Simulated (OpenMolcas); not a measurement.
# Pt⁵⁺ with 6 ligands (chloride): CASSCF and CASPT2 levels and susceptibility, part 2 of 2

Aim: the ligand-field states of Pt⁵⁺ in this surrounding, its lowest levels with spin-orbit coupling and its magnetic susceptibility.

OpenMolcas 26.06; ANO-RCC-VTZP, DKH2, active space 5 electrons in 5 orbitals (5d), orbitals: per spin and parity. Surroundings: 6 ligands (chloride) in octahedron coordination (Oh) at 2.23 Å. A charge of +0.167 e stands 2.4 Å behind each ligand. Ligand basis ANO-RCC-VDZP.

## 7. CASPT2: IPEA 0.25, imaginary shift 0.1 (closed shells correlated: 5s 5p of the metal, with ligand shells; the Frozen line counts the rest)

The input, a.inp:

```
>>> COPY JOB001 $Project.JobIph
&CASPT2
Multistate=1 1
Frozen=29 31
IPEA=0.25
Imaginary=0.1
MaxIter=60
WThr=0.0 0.3 0.05
PrWF=0.5
NoMix
>>> COPY JOB002 $Project.JobIph
&CASPT2
Multistate=24 1 2 3 4 5 6 7 8 9 10 11 12 13 14 15 16 17 18 19 20 21 22
23 24
NoMult
Frozen=29 31
IPEA=0.25
Imaginary=0.1
MaxIter=60
WThr=0.0 0.3 0.05
PrWF=0.5
NoMix
>>> COPY JOB003 $Project.JobIph
&CASPT2
Multistate=75 1 2 3 4 5 6 7 8 9 10 11 12 13 14 15 16 17 18 19 20 21 22
23 24 25 26 27 28 29 30 31 32 33 34 35 36 37 38 39 40 41 42 43 44 45 46
47 48 49 50 51 52 53 54 55 56 57 58 59 60 61 62 63 64 65 66 67 68 69 70
71 72 73 74 75
NoMult
Frozen=29 31
IPEA=0.25
Imaginary=0.1
MaxIter=60
WThr=0.0 0.3 0.05
PrWF=0.5
NoMix
```

Output:

```text
Orbital specifications:
      -----------------------

      Symmetry species                           1   2
                                                ag  au
      Frozen orbitals                           29  31
      Inactive orbitals                         13  15
      Active orbitals                            5   0
      Secondary orbitals                        49  50
      Deleted orbitals                           0   0
      Number of basis functions                 96  96
Type of calculation                        SS-CASPT2
      Fock operator                              state-specific
      IPEA shift                                 0.25
      Real shift                                 0.00
      Imaginary shift                            0.10
      The input orbitals will be transformed to quasi-canonical
Reference energy:      -21161.4888963274
      E2 (Non-variational):      -1.6531076929
      Shift correction:          -0.0039779147
      E2 (Variational):          -1.6570856076
      Total energy:          -21163.1459819350
      Residual norm:              0.0000002501
      Reference weight:           0.59490
      Contributions to the CASPT2 correlation energy
      Active & Virtual Only:         -0.0259224362
      One Inactive Excited:          -0.3617508196
      Two Inactive Excited:          -1.2654344371
::    CASPT2 Root  1     Total energy: -21163.14598193
Orbital specifications:
      -----------------------

      Symmetry species                           1   2
                                                ag  au
      Frozen orbitals                           29  31
      Inactive orbitals                         13  15
      Active orbitals                            5   0
      Secondary orbitals                        49  50
      Deleted orbitals                           0   0
      Number of basis functions                 96  96
Type of calculation                        SS-CASPT2
      Fock operator                              state-specific
      IPEA shift                                 0.25
      Real shift                                 0.00
      Imaginary shift                            0.10
      The input orbitals will be transformed to quasi-canonical
Reference energy:      -21161.5856960841
      E2 (Non-variational):      -1.6768004468
      Shift correction:          -0.0036782855
      E2 (Variational):          -1.6804787323
      Total energy:          -21163.2661748165
      Residual norm:              0.0000003799
      Reference weight:           0.59821
      Contributions to the CASPT2 correlation energy
      Active & Virtual Only:         -0.0305829943
      One Inactive Excited:          -0.3580942492
      Two Inactive Excited:          -1.2881232034
Reference energy:      -21161.5856960837
      E2 (Non-variational):      -1.6770551913
      Shift correction:          -0.0036959461
      E2 (Variational):          -1.6807511374
      Total energy:          -21163.2664472211
      Residual norm:              0.0000003987
      Reference weight:           0.59797
      Contributions to the CASPT2 correlation energy
      Active & Virtual Only:         -0.0306060385
      One Inactive Excited:          -0.3582372681
      Two Inactive Excited:          -1.2882118848
::    CASPT2 Root  1     Total energy: -21163.26617482
::    CASPT2 Root  2     Total energy: -21163.26644722
::    CASPT2 Root  3     Total energy: -21163.26644860
::    CASPT2 Root  4     Total energy: -21163.25511126
::    CASPT2 Root  5     Total energy: -21163.25508860
::    CASPT2 Root  6     Total energy: -21163.25513179
::    CASPT2 Root  7     Total energy: -21163.13966895
::    CASPT2 Root  8     Total energy: -21163.14049422
::    CASPT2 Root  9     Total energy: -21163.14037953
::    CASPT2 Root 10     Total energy: -21163.15023911
::    CASPT2 Root 11     Total energy: -21163.14984578
::    CASPT2 Root 12     Total energy: -21163.15102987
::    CASPT2 Root 13     Total energy: -21163.13845147
::    CASPT2 Root 14     Total energy: -21163.13841030
::    CASPT2 Root 15     Total energy: -21163.13469479
::    CASPT2 Root 16     Total energy: -21163.13470024
::    CASPT2 Root 17     Total energy: -21163.13343082
::    CASPT2 Root 18     Total energy: -21163.12141215
::    CASPT2 Root 19     Total energy: -21162.98809434
::    CASPT2 Root 20     Total energy: -21162.98809299
::    CASPT2 Root 21     Total energy: -21162.98790872
::    CASPT2 Root 22     Total energy: -21162.97679459
::    CASPT2 Root 23     Total energy: -21162.97678603
::    CASPT2 Root 24     Total energy: -21162.97676198
Orbital specifications:
      -----------------------

      Symmetry species                           1   2
                                                ag  au
      Frozen orbitals                           29  31
      Inactive orbitals                         13  15
      Active orbitals                            5   0
      Secondary orbitals                        49  50
      Deleted orbitals                           0   0
      Number of basis functions                 96  96
Type of calculation                        SS-CASPT2
      Fock operator                              state-specific
      IPEA shift                                 0.25
      Real shift                                 0.00
      Imaginary shift                            0.10
      The input orbitals will be transformed to quasi-canonical
Reference energy:      -21161.7091055941
      E2 (Non-variational):      -1.6702987021
      Shift correction:          -0.0033226762
      E2 (Variational):          -1.6736213783
      Total energy:          -21163.3827269724
      Residual norm:              0.0000002485
      Reference weight:           0.60584
      Contributions to the CASPT2 correlation energy
      Active & Virtual Only:         -0.0318981700
      One Inactive Excited:          -0.3451673193
      Two Inactive Excited:          -1.2932332128
Reference energy:      -21161.7091055936
      E2 (Non-variational):      -1.6703024014
      Shift correction:          -0.0033228233
      E2 (Variational):          -1.6736252247
      Total energy:          -21163.3827308184
      Residual norm:              0.0000002503
      Reference weight:           0.60584
      Contributions to the CASPT2 correlation energy
      Active & Virtual Only:         -0.0318982333
      One Inactive Excited:          -0.3451689823
      Two Inactive Excited:          -1.2932351859
::    CASPT2 Root  1     Total energy: -21163.38272697
::    CASPT2 Root  2     Total energy: -21163.38273082
::    CASPT2 Root  3     Total energy: -21163.38262845
::    CASPT2 Root  4     Total energy: -21163.25786800
::    CASPT2 Root  5     Total energy: -21163.25796888
::    CASPT2 Root  6     Total energy: -21163.25798374
::    CASPT2 Root  7     Total energy: -21163.27282292
::    CASPT2 Root  8     Total energy: -21163.25609497
::    CASPT2 Root  9     Total energy: -21163.25866634
::    CASPT2 Root 10     Total energy: -21163.25557280
::    CASPT2 Root 11     Total energy: -21163.26074450
::    CASPT2 Root 12     Total energy: -21163.25915731
::    CASPT2 Root 13     Total energy: -21163.24711260
::    CASPT2 Root 14     Total energy: -21163.24656195
::    CASPT2 Root 15     Total energy: -21163.24674521
::    CASPT2 Root 16     Total energy: -21163.24206965
::    CASPT2 Root 17     Total energy: -21163.24207554
::    CASPT2 Root 18     Total energy: -21163.24185930
::    CASPT2 Root 19     Total energy: -21163.24298000
::    CASPT2 Root 20     Total energy: -21163.23066712
::    CASPT2 Root 21     Total energy: -21163.23075187
::    CASPT2 Root 22     Total energy: -21163.13325228
::    CASPT2 Root 23     Total energy: -21163.12739342
::    CASPT2 Root 24     Total energy: -21163.12687148
::    CASPT2 Root 25     Total energy: -21163.13638433
::    CASPT2 Root 26     Total energy: -21163.13236186
::    CASPT2 Root 27     Total energy: -21163.13164253
::    CASPT2 Root 28     Total energy: -21163.13618542
::    CASPT2 Root 29     Total energy: -21163.13132403
::    CASPT2 Root 30     Total energy: -21163.13634959
```

This run: 9.2 min of run time, 1 thread of Arm Neoverse V2, shared host.

SS-CASPT2: lowest energy less the reference's lowest, -1.6736 hartree; reference weights 0.519 to 0.606, a spread that points to intruder states, a small active space or orbitals unfit for some roots.

Spin-free states:

```csv
state,degeneracy,E (cm-1)
doublet,3,0
doublet,1,24114
quartet,3,25533
2E,2,26939
2T1,3,27381
doublet,3,27636
quartet,3,28002
2T2,3,29824
doublet,1,30664
doublet,3,30879
2E,2,33357
4T2,3,50989
6A1,1,51953
4E,2,53170
quartet,1,53338
4E,2,53610
doublet,3,54023
2T1,3,54095
doublet,3,54446
4T1,3,54522
doublet,3,54700
doublet,1,54746
2E,2,56090
doublet,3,57162
```

With spin-orbit coupling:

```csv
E (cm-1),Degeneracy,Label,2S+1,g
0,2,,2,1.75 1.75 1.75
5370,4,Γ8,2,
24950,4,Γ8,4,
27580,2,,2,2.15 2.15 2.15
28520,2,Γ7,4,2.08 2.08 2.08
28880,4,Γ8,4,
29750,2,,4,1.91 1.91 1.91
29790,4,Γ8,2,
30430,4,Γ8,2,
30640,2,,2,0.19 0.19 0.19
30870,4,Γ8,4,
30920,2,,4,0.93 0.93 0.93
31390,2,,2,0.29 0.29 0.29
32350,4,Γ8,2,
34510,4,Γ8,2,
35040,2,,4,1.62 1.62 1.62
35550,4,Γ8,4,
36160,2,,2,0.80 0.80 0.80
36380,2,,2,1.62 1.62 1.62
36530,4,Γ8,2,
37430,2,,2,0.07 0.07 0.07
39900,4,Γ8,2,
53070,4,Γ8,4,
53180,2,Γ7,4,1.67 1.67 1.67
```

Powder χT (cm³ K/mol): 0.29 at 2 K, 0.29 at 5 K, 0.29 at 10 K, 0.29 at 20 K, 0.29 at 50 K, 0.30 at 100 K, 0.31 at 150 K, 0.32 at 200 K, 0.33 at 250 K, 0.34 at 300 K.

## 8. The methods side by side

A. CASSCF
B. SS-CASPT2, IPEA 0.25, imaginary shift 0.1 (closed shells correlated: 5s 5p of the metal, with ligand shells; the Frozen line counts the rest)

```csv
method,ground state,first state of that spin (cm-1),first gap with spin-orbit (cm-1),χT at 300 K
A,doublet,2T1 32550,5326.9,0.34
B,doublet,doublet 24110,5365.6,0.34
```

## 9. Results

What follows sums up all 2 parts.

| quantity | value |
| --- | --- |
| method | SS-CASPT2, IPEA 0.25, imaginary shift 0.1 (closed shells correlated: 5s 5p of the metal, with ligand shells; the Frozen line counts the rest) |
| spin-free ground state | doublet, 3-fold in its orbital part |
| first state of the same spin within the active space | doublet at 24100 cm⁻¹ |
| lowest level | 2-fold, g = 1.75, 1.75, 1.75 |
| next level | 5365.6 cm⁻¹ |
| χT at 300 K | 0.34 cm³ K/mol |
| effective moment at 300 K | 1.64 μB |

Cost by method:

```csv
method,time of its own steps,time with the reference
A. CASSCF,1.7 min,1.7 min
"B. SS-CASPT2, IPEA 0.25, imaginary shift 0.1, +5s 5p",9.2 min,11 min
```

Times are of one thread on a shared host.

In words: CASPT2 does not keep the components of a term degenerate, and the means are used. Reference weights range from 0.52 to 0.61, which points to intruder states or a small active space for some roots. With metal d orbitals alone active, the gaps between spin states are rough; where two lie within a few thousand cm-1, their order is open. The bonds are covalent and no ligand orbital is active, so the numbers are rough.
